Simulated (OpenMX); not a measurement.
The system is WS.

```
W S
1.0
     3.44485    0.00000    0.00000
     0.00000    3.44485    0.00000
     0.00000    0.00000    3.44485
W S
1 1
Direct
  0.50000 0.50000 0.50000
  0.00000 0.00000 0.00000
```

The cell was built by a generator and needn't be a form met in nature.

Base run:

| Item | Value |
| --- | --- |
| Program | OpenMX 3.8.5 |
| Functional | LDA |
| Potentials or basis | OpenMX 2013 LDA set, W7.0-s3p2d2f1, S7.0-s2p2d1f1, grid cutoff 400 Ry |
| k mesh | 7 × 7 × 7 |
| Occupations | fermi-dirac, width 0.05 eV |
| Spin | no spin polarisation |

Its results: pressure -41.7 GPa.

Q: The run is repeated on the same cell with these changes: functional from LDA to PBE; potentials or basis from OpenMX 2013 LDA set, W7.0-s3p2d2f1, S7.0-s2p2d1f1, grid cutoff 400 Ry to OpenMX 2013 PBE set, W7.0-s3p2d2f1, S7.0-s2p2d1f1, grid cutoff 400 Ry. What comes out?

A: Pressure -35.5 GPa.

Caveats: the pressure on the cell as given is tens of GPa; the basis of atomic orbitals isn't converged, which shifts pressures, moduli and gaps.

Wall times with 2 atoms in the input: PBE band structure, 63 s; LDA band structure, 68 s. They ran on one thread of AMD EPYC 9R45 (Zen 5). Launch command: `openmx WS.dat -nt 1 > WS.std`. The times give a sense of scale, and aren't a controlled comparison. The hosts were shared, so the times are rough.
